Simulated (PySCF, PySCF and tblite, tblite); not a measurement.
# C₅H₁₁NO: a path driven as pyramidal inversion, and NMR exchange

How fast is pyramidal inversion in C₅H₁₁NO (`CON1CC1(C)C`), and when do the exchanging lines merge?

Computed with tblite 0.8.0 (tight binding) and PySCF 2.14.0 (DFT, with response routines of our own); each step states its level. Atoms count from 0 throughout.

## Step 1: The molecule as given

18 atoms, charge 0, multiplicity 1; geometry from: force field or distance geometry start.

Bonds of the start (Å): C0–H7 1.10, C0–H8 1.10, C0–H9 1.08, C0–O1 1.43, C3–C4 1.50, C3–H10 1.09, C3–H11 1.09, C4–C5 1.50, C4–C6 1.52, C5–H12 1.09, C5–H13 1.09, C5–H14 1.10, C6–H15 1.09, C6–H16 1.09, C6–H17 1.10, N2–C3 1.46, N2–C4 1.48, O1–N2 1.45.

## Step 2: GFN2-xTB relaxation, start minimum

The job: settings as JSON, then the geometry in Å.

```
{"job": {"xc": "GFN2-xTB", "basis": "xTB", "kind": "relax"}, "charge": 0, "multiplicity": 1}
C      2.710900    -0.212500    -0.219700
O      1.401000    -0.731700    -0.483800
N      0.534500    -0.281800     0.594700
C     -0.570100    -1.225300     0.708700
C     -0.785900     0.104400     0.047600
C     -1.529700     1.175200     0.797200
C     -1.015500     0.132300    -1.451600
H      2.686900     0.889700    -0.220900
H      3.090100    -0.580200     0.740100
H      3.368200    -0.549600    -1.009300
H     -0.952500    -1.379800     1.718800
H     -0.522100    -2.135400     0.117900
H     -1.245500     2.169700     0.444300
H     -2.601000     1.056600     0.664500
H     -1.317900     1.150100     1.876800
H     -0.633700    -0.762300    -1.940000
H     -0.536600     1.011200    -1.889800
H     -2.090200     0.175700    -1.663000
```

Launch:

```sh
$ OMP_NUM_THREADS=1 python ens_run.py task.json out
```

The driver reads the study from task.json and runs its stages one after another.

The program printed:

```text
step      E/eV     max force
  0    -632.23981    1.475
  1    -632.30310    0.489
  2    -632.31791    0.282
  3    -632.32652    0.207
  4    -632.33383    0.182
  5    -632.33818    0.145
  6    -632.34156    0.131
  7    -632.34389    0.136
  8    -632.34562    0.098
  9    -632.34678    0.091
 10    -632.34760    0.066
 11    -632.34830    0.073
 12    -632.34900    0.070
 13    -632.34966    0.064
 14    -632.35025    0.073
 15    -632.35086    0.059
 16    -632.35152    0.075
 17    -632.35219    0.066
 18    -632.35279    0.055
 19    -632.35334    0.053
 20    -632.35393    0.074
 21    -632.35462    0.081
 22    -632.35541    0.073
 23    -632.35626    0.071
 24    -632.35713    0.070
 25    -632.35788    0.074
 26    -632.35846    0.057
 27    -632.35889    0.063
 28    -632.35931    0.061
 29    -632.35978    0.057
 30    -632.36017    0.049
 31    -632.36043    0.031
 32    -632.36061    0.031
 33    -632.36078    0.031
 34    -632.36097    0.030
 35    -632.36114    0.031
 36    -632.36130    0.031
 37    -632.36148    0.032
 38    -632.36166    0.030
 39    -632.36179    0.026
 40    -632.36188    0.024
 41    -632.36194    0.019
 42    -632.36202    0.024
 43    -632.36209    0.023
 44    -632.36214    0.015
 45    -632.36218    0.016
 46    -632.36222    0.016
 47    -632.36226    0.017
 48    -632.36231    0.016
 49    -632.36236    0.020
 50    -632.36241    0.024
 51    -632.36248    0.021
 52    -632.36256    0.022
 53    -632.36264    0.020
 54    -632.36272    0.022
 55    -632.36281    0.023
 56    -632.36291    0.027
 57    -632.36301    0.031
 58    -632.36312    0.024
 59    -632.36323    0.023
 60    -632.36333    0.027
 61    -632.36341    0.020
 62    -632.36344    0.013
 63    -632.36346    0.008
 64    -632.36347    0.011
 65    -632.36348    0.010
 66    -632.36349    0.010
 67    -632.36350    0.008
 68    -632.36351    0.008
 69    -632.36352    0.008
 70    -632.36353    0.006
 71    -632.36354    0.005
 72    -632.36354    0.005
 73    -632.36355    0.005
 74    -632.36355    0.004
 75    -632.36355    0.003
 76    -632.36356    0.004
 77    -632.36356    0.006
 78    -632.36356    0.005
 79    -632.36357    0.005
 80    -632.36357    0.005
 81    -632.36358    0.006
 82    -632.36359    0.008
 83    -632.36360    0.009
 84    -632.36361    0.010
 85    -632.36362    0.008
 86    -632.36363    0.007
 87    -632.36364    0.008
 88    -632.36365    0.005
 89    -632.36366    0.005
 90    -632.36366    0.005
 91    -632.36367    0.008
 92    -632.36368    0.011
 93    -632.36369    0.011
 94    -632.36371    0.008
 95    -632.36371    0.005
 96    -632.36372    0.004
 97    -632.36372    0.004
 98    -632.36372    0.003
 99    -632.36373    0.002
```

Gain 0.124 eV; displacement 0.13 Å root mean square.

## Step 3: Relaxed scan, inversion

The job: settings as JSON, then the geometry in Å.

```
{"job": {"xc": "GFN2-xTB", "basis": "xTB", "coordinate": [["t", [4, 1, 3, 2], 0.3333333333333333], ["t", [1, 3, 4, 2], 0.3333333333333333], ["t", [3, 4, 1, 2], 0.3333333333333333]], "kind": "drive"}, "charge": 0, "multiplicity": 1}
C      2.692477    -0.182258    -0.170728
O      1.439610    -0.753194    -0.451373
N      0.489213    -0.340921     0.531369
C     -0.628659    -1.247510     0.675701
C     -0.809599     0.072097     0.022411
C     -1.443974     1.199609     0.804993
C     -1.058898     0.112905    -1.466383
H      2.652267     0.909999    -0.224505
H      3.049565    -0.480429     0.819154
H      3.361632    -0.566255    -0.938585
H     -0.948678    -1.405783     1.696302
H     -0.635232    -2.130125     0.049415
H     -1.132322     2.161218     0.402427
H     -2.528603     1.132347     0.742363
H     -1.143952     1.147027     1.847627
H     -0.480158    -0.658691    -1.968165
H     -0.767032     1.081251    -1.869516
H     -2.116414    -0.044969    -1.669995
```

The program printed:

```text
point  coordinate     E/eV
  0    -42.300     -632.18543
  1    -28.600     -631.78932
  2    -13.900     -631.56116
  3      0.300     -631.51723
  4     14.300     -631.61166
  5     28.200     -631.83569
  6     40.000     -632.06265
  7     49.900     -632.10904
```

The highest point is number 3, 15.4 kcal/mol above the first.

## Step 4: Nudged elastic band, leg 1

Changed since step 3:

```diff
@@ -1,2 +1,2 @@
-{"job": {"xc": "GFN2-xTB", "basis": "xTB", "coordinate": [["t", [4, 1, 3, 2], 0.3333333333333333], ["t", [1, 3, 4, 2], 0.3333333333333333], ["t", [3, 4, 1, 2], 0.3333333333333333]], "kind": "drive"}, "charge": 0, "multiplicity": 1}
+{"job": {"xc": "GFN2-xTB", "basis": "xTB", "kind": "neb"}, "charge": 0, "multiplicity": 1}
 C      2.692477    -0.182258    -0.170728
```

The program printed:

```text
image   E - E0 / eV
  0       0.0000
  1       0.4100
  2       0.2851
  3       0.2341
  4       0.1148
  5       0.0155
  6      -0.0004
```

The run did not converge, so its numbers are no properties of the molecule.

## Step 5: Saddle search, leg 1

The job: settings as JSON, then the geometry in Å.

```
{"job": {"xc": "GFN2-xTB", "basis": "xTB", "kind": "saddle"}, "charge": 0, "multiplicity": 1}
C      2.650969    -0.008468     0.354787
O      1.784227    -0.652239    -0.577011
N      0.473319    -0.651649    -0.188992
C     -0.517280    -1.357323     0.503526
C     -0.767384    -0.015096    -0.171721
C     -0.952573     1.211036     0.707174
C     -1.580062     0.024961    -1.453504
H      2.410617     1.055438     0.443686
H      2.590819    -0.482007     1.339314
H      3.652716    -0.128053    -0.051983
H     -0.483126    -1.395177     1.593499
H     -0.918947    -2.265250     0.056368
H     -0.617386     2.100847     0.177512
H     -2.003686     1.332655     0.958353
H     -0.382936     1.118882     1.628897
H     -1.335318    -0.830702    -2.075916
H     -1.359031     0.931448    -2.013284
H     -2.644936     0.010698    -1.230704
```

The program printed:

```text
step      E/eV     max force
  0    -631.51723   0.2211
  1    -631.51594   0.0473
  2    -631.51609   0.0126
  3    -631.51612   0.0022
lowest wavenumbers (cm-1): -356.4 98.5 146.0 152.9 186.5 230.3
```

Point group C1; 1 imaginary mode, 356i cm⁻¹, carried by N2. Steps downhill from it reached both ends.

## Step 6: Shieldings, start: PBE0/pcSseg-1

The job: settings as JSON, then the geometry in Å.

```
{"job": {"kind": "nmr", "xc": "PBE0", "basis": "pcSseg-1", "pop": false}, "charge": 0, "multiplicity": 1}
C      2.692477    -0.182258    -0.170728
O      1.439610    -0.753194    -0.451373
N      0.489213    -0.340921     0.531369
C     -0.628659    -1.247510     0.675701
C     -0.809599     0.072097     0.022411
C     -1.443974     1.199609     0.804993
C     -1.058898     0.112905    -1.466383
H      2.652267     0.909999    -0.224505
H      3.049565    -0.480429     0.819154
H      3.361632    -0.566255    -0.938585
H     -0.948678    -1.405783     1.696302
H     -0.635232    -2.130125     0.049415
H     -1.132322     2.161218     0.402427
H     -2.528603     1.132347     0.742363
H     -1.143952     1.147027     1.847627
H     -0.480158    -0.658691    -1.968165
H     -0.767032     1.081251    -1.869516
H     -2.116414    -0.044969    -1.669995
```

The program printed:

```text
coarse grid: 14400 points
cycle   1  E = -326.4974057651  dE =  8.484e-01  |g| = 5.470e-01  |ddm| = 3.623e+00
cycle   2  E = -326.4596964531  dE =  3.771e-02  |g| = 7.299e-01  |ddm| = 9.237e-01
cycle   3  E = -326.5576886048  dE = -9.799e-02  |g| = 1.225e-01  |ddm| = 5.635e-01
cycle   4  E = -326.5603373028  dE = -2.649e-03  |g| = 3.643e-02  |ddm| = 1.159e-01
cycle   5  E = -326.5606318129  dE = -2.945e-04  |g| = 5.234e-03  |ddm| = 3.230e-02
cycle   6  E = -326.5606362527  dE = -4.440e-06  |g| = 2.901e-03  |ddm| = 7.324e-03
final grid: 137336 points
cycle   7  E = -326.6120048435  dE = -3.347e-05  |g| = 1.232e-02  |ddm| = 3.008e-02
cycle   8  E = -326.6119678465  dE =  3.700e-05  |g| = 1.862e-02  |ddm| = 2.355e-02
cycle   9  E = -326.6120373526  dE = -6.951e-05  |g| = 2.090e-03  |ddm| = 1.419e-02
cycle  10  E = -326.6120382566  dE = -9.039e-07  |g| = 2.061e-04  |ddm| = 1.681e-03
cycle  11  E = -326.6120382618  dE = -5.234e-09  |g| = 1.319e-04  |ddm| = 2.933e-04
cycle  12  E = -326.6120382657  dE = -3.898e-09  |g| = 2.099e-05  |ddm| = 1.189e-04
cycle  13  E = -326.6120382658  dE = -7.765e-11  |g| = 8.343e-06  |ddm| = 2.480e-05
converged SCF energy = -326.6120382658

GIAO shielding tensors (ppm)
atom      isotropic    diamagn.    paramagn.     s11        s22        s33       span
  0 C      123.292     243.599    -120.307     93.555     95.076    181.245     87.690
  1 O      206.965     396.651    -189.686     98.369    143.324    379.204    280.835
  2 N       97.641     316.394    -218.753      4.899     18.614    269.409    264.510
  3 C      147.695     254.821    -107.126    116.441    145.636    181.007     64.566
  4 C      148.994     253.586    -104.592    102.840    152.223    191.921     89.081
  5 C      158.608     245.032     -86.425    136.987    149.366    189.470     52.482
  6 C      168.443     245.523     -77.080    151.860    165.513    187.955     36.095
  7 H       28.084      30.363      -2.279     23.498     26.670     34.085     10.588
  8 H       27.788      29.387      -1.599     23.610     25.904     33.849     10.239
  9 H       28.083      28.694      -0.611     24.589     24.892     34.768     10.179
 10 H       30.269      32.666      -2.397     24.910     27.197     38.700     13.790
 11 H       30.282      32.746      -2.464     25.734     29.035     36.077     10.343
 12 H       30.191      30.141       0.050     26.554     27.820     36.199      9.645
 13 H       30.438      29.058       1.380     26.249     27.760     37.306     11.057
 14 H       31.051      30.422       0.629     26.256     28.823     38.075     11.819
 15 H       30.359      30.660      -0.301     24.872     29.623     36.581     11.709
 16 H       30.538      30.428       0.110     26.710     27.967     36.936     10.226
 17 H       30.335      29.218       1.117     26.221     27.763     37.022     10.801
```

Wall time 10 s (1 thread of AMD EPYC 9R45, shared host); peak memory 0.8 GiB.

In short: HOMO -6.65 eV, LUMO 1.60 eV; dipole 0.65 D.

## Step 7: Shieldings, saddle of leg 1: PBE0/pcSseg-1

The job: settings as JSON, then the geometry in Å.

```
{"job": {"kind": "nmr", "xc": "PBE0", "basis": "pcSseg-1", "pop": false}, "charge": 0, "multiplicity": 1}
C      2.671057    -0.026962     0.355338
O      1.783082    -0.635010    -0.579328
N      0.477869    -0.626073    -0.168034
C     -0.515844    -1.344941     0.506350
C     -0.770000    -0.003714    -0.169690
C     -0.980961     1.221829     0.704655
C     -1.574298     0.020883    -1.457091
H      2.430051     1.030384     0.497066
H      2.639664    -0.541970     1.319791
H      3.661778    -0.124754    -0.082874
H     -0.486094    -1.390495     1.595864
H     -0.912276    -2.251108     0.049596
H     -0.694421     2.122692     0.165099
H     -2.029382     1.307180     0.982927
H     -0.383383     1.153989     1.610249
H     -1.345754    -0.854109    -2.059023
H     -1.331298     0.910545    -2.034538
H     -2.639791     0.031636    -1.236357
```

The program printed:

```text
coarse grid: 14400 points
cycle   1  E = -326.4585340493  dE =  9.663e-01  |g| = 4.801e-01  |ddm| = 3.688e+00
cycle   2  E = -326.4473395908  dE =  1.119e-02  |g| = 5.602e-01  |ddm| = 8.697e-01
cycle   3  E = -326.5097662056  dE = -6.243e-02  |g| = 9.774e-02  |ddm| = 4.815e-01
cycle   4  E = -326.5112325826  dE = -1.466e-03  |g| = 3.495e-02  |ddm| = 8.276e-02
cycle   5  E = -326.5114909122  dE = -2.583e-04  |g| = 5.152e-03  |ddm| = 3.303e-02
cycle   6  E = -326.5114957011  dE = -4.789e-06  |g| = 2.562e-03  |ddm| = 6.643e-03
final grid: 137336 points
cycle   7  E = -326.5632884046  dE = -2.906e-05  |g| = 1.260e-02  |ddm| = 2.944e-02
cycle   8  E = -326.5632503746  dE =  3.803e-05  |g| = 1.894e-02  |ddm| = 2.371e-02
cycle   9  E = -326.5633213703  dE = -7.100e-05  |g| = 1.759e-03  |ddm| = 1.450e-02
cycle  10  E = -326.5633220321  dE = -6.618e-07  |g| = 1.272e-04  |ddm| = 1.516e-03
cycle  11  E = -326.5633220341  dE = -2.016e-09  |g| = 8.966e-05  |ddm| = 2.348e-04
cycle  12  E = -326.5633220360  dE = -1.846e-09  |g| = 1.460e-05  |ddm| = 8.469e-05
cycle  13  E = -326.5633220360  dE = -4.673e-11  |g| = 3.131e-06  |ddm| = 1.691e-05
converged SCF energy = -326.5633220360

GIAO shielding tensors (ppm)
atom      isotropic    diamagn.    paramagn.     s11        s22        s33       span
  0 C      120.541     246.012    -125.471     84.691     94.813    182.118     97.428
  1 O      251.552     392.494    -140.942    189.538    213.586    351.532    161.994
  2 N      107.630     325.389    -217.759     76.192     85.639    161.060     84.868
  3 C      148.133     253.214    -105.081    116.099    138.432    189.867     73.767
  4 C      141.625     250.154    -108.529     97.346    141.450    186.079     88.733
  5 C      159.498     246.900     -87.402    133.232    156.073    189.190     55.958
  6 C      161.120     245.401     -84.281    136.072    156.882    190.408     54.336
  7 H       28.308      30.853      -2.545     24.635     26.959     33.329      8.694
  8 H       28.149      30.132      -1.983     24.866     26.140     33.441      8.575
  9 H       27.990      28.868      -0.877     24.567     24.985     34.419      9.851
 10 H       29.217      32.263      -3.045     23.979     27.719     35.954     11.975
 11 H       29.426      31.659      -2.233     24.081     27.496     36.702     12.621
 12 H       29.966      30.638      -0.672     27.255     27.829     34.815      7.561
 13 H       30.149      29.671       0.478     26.193     27.757     36.498     10.305
 14 H       30.877      31.303      -0.425     26.814     29.079     36.739      9.925
 15 H       30.837      29.999       0.838     26.423     28.720     37.367     10.944
 16 H       30.031      29.701       0.330     26.783     28.163     35.146      8.363
 17 H       30.253      28.858       1.394     26.465     27.734     36.559     10.094
```

It took 10 s on 1 thread of AMD EPYC 9R45, shared host; peak memory 0.84 GiB.

In short: HOMO -5.58 eV, LUMO 1.20 eV; dipole 1.52 D.

## Step 8: Kinetics and line shapes

The job: settings as JSON, then the geometry in Å.

```
{"job": {"smiles": "CON1CC1(C)C", "charge": 0, "mult": 1, "motion": "inversion", "what": "nitrogen in a small ring", "atoms": [2], "drives": [{"terms": [["t", [4, 1, 3, 2], 0.3333333333333333], ["t", [1, 3, 4, 2], 0.3333333333333333], ["t", [3, 4, 1, 2], 0.3333333333333333]], "neg": true, "n": 8}], "study": "path", "level": {"kind": "nmr", "xc": "PBE0", "basis": "pcSseg-1"}, "fields": [250, 300, 400], "first": 5, "seed": 893, "kind": "path"}, "charge": 0, "multiplicity": 1}
C      2.692477    -0.182258    -0.170728
O      1.439610    -0.753194    -0.451373
N      0.489213    -0.340921     0.531369
C     -0.628659    -1.247510     0.675701
C     -0.809599     0.072097     0.022411
C     -1.443974     1.199609     0.804993
C     -1.058898     0.112905    -1.466383
H      2.652267     0.909999    -0.224505
H      3.049565    -0.480429     0.819154
H      3.361632    -0.566255    -0.938585
H     -0.948678    -1.405783     1.696302
H     -0.635232    -2.130125     0.049415
H     -1.132322     2.161218     0.402427
H     -2.528603     1.132347     0.742363
H     -1.143952     1.147027     1.847627
H     -0.480158    -0.658691    -1.968165
H     -0.767032     1.081251    -1.869516
H     -2.116414    -0.044969    -1.669995
```

The program printed:

```text
stationary points (kcal/mol above the start)
  n  kind          group   xTB      DFT    lowest mode
  0  minimum      C1       0.00     0.00      21.7
  1  saddle       C1      19.55    30.56    -356.4
  2  minimum      C1      -0.01     0.00      28.1

GFN2-xTB energies: T/K, barrier G, reaction G (kcal/mol), k forward, k back (1/s)
 150.00    18.96     0.04    1.5e-15   1.72e-15
 200.00    19.06     0.06   1.24e-08   1.43e-08
 250.00    19.16     0.07   0.000184   0.000211
 298.15    19.27     0.08     0.0933      0.107
 350.00    19.39     0.10       11.5       13.2
 400.00    19.50     0.11        368        423
 500.00    19.75     0.14   4.85e+04   5.58e+04

PBE0/pcSseg-1 + D3(BJ) energies: T/K, barrier G, reaction G (kcal/mol), k forward, k back (1/s)
 150.00    29.97     0.05   1.33e-31   1.57e-31
 200.00    30.08     0.06   1.14e-20   1.34e-20
 250.00    30.18     0.08   4.31e-14   5.03e-14
 298.15    30.29     0.09   7.85e-10   9.15e-10
 350.00    30.40     0.11   1.51e-06   1.76e-06
 400.00    30.52     0.12   0.000352    0.00041
 500.00    30.77     0.15      0.743      0.862
```

Barriers by level (kcal/mol; entropies in cal/(mol K)). Zero-point and thermal terms come from xTB in every row. ΔG‡ leaves symmetry out; the rate counts equivalent paths (a factor of 2); effective ΔG‡, where given, is the barrier that would give that rate by Eyring's equation alone:

```
                 level    ΔE‡  with zero-point    ΔH‡   ΔS‡  ΔG‡ (298 K)  ΔE of reaction  k at 298 K (1/s)  effective ΔG‡
              GFN2-xTB  19.55            18.74  18.38  -3.0        19.27           -0.01             0.093          18.86
PBE0/pcSseg-1 + D3(BJ)  30.56            29.75  29.40  -3.0        30.29            0.00           7.8e-10          29.87
```

Sites that the driver pairs across this motion, and where their lines would merge (no couplings; faster rotations or exchange between molecules can average them sooner):

```
 nucleus                      sites: shielding (ppm)  proton frequency (MHz)  spread (Hz)  coalescence (K)  lines at 298 K
$^{13}$C                        C5: 158.6; C6: 168.4                     250          618              662               2
$^{13}$C                        C5: 158.6; C6: 168.4                     300          742              667               2
$^{13}$C                        C5: 158.6; C6: 168.4                     400          989              676               2
 $^{1}$H  H12, H13, H14: 30.56; H15, H16, H17: 30.41                     250           37              590               2
 $^{1}$H  H12, H13, H14: 30.56; H15, H16, H17: 30.41                     300           45              595               2
 $^{1}$H  H12, H13, H14: 30.56; H15, H16, H17: 30.41                     400           60              601               2
```

[end of part 1 of 2]
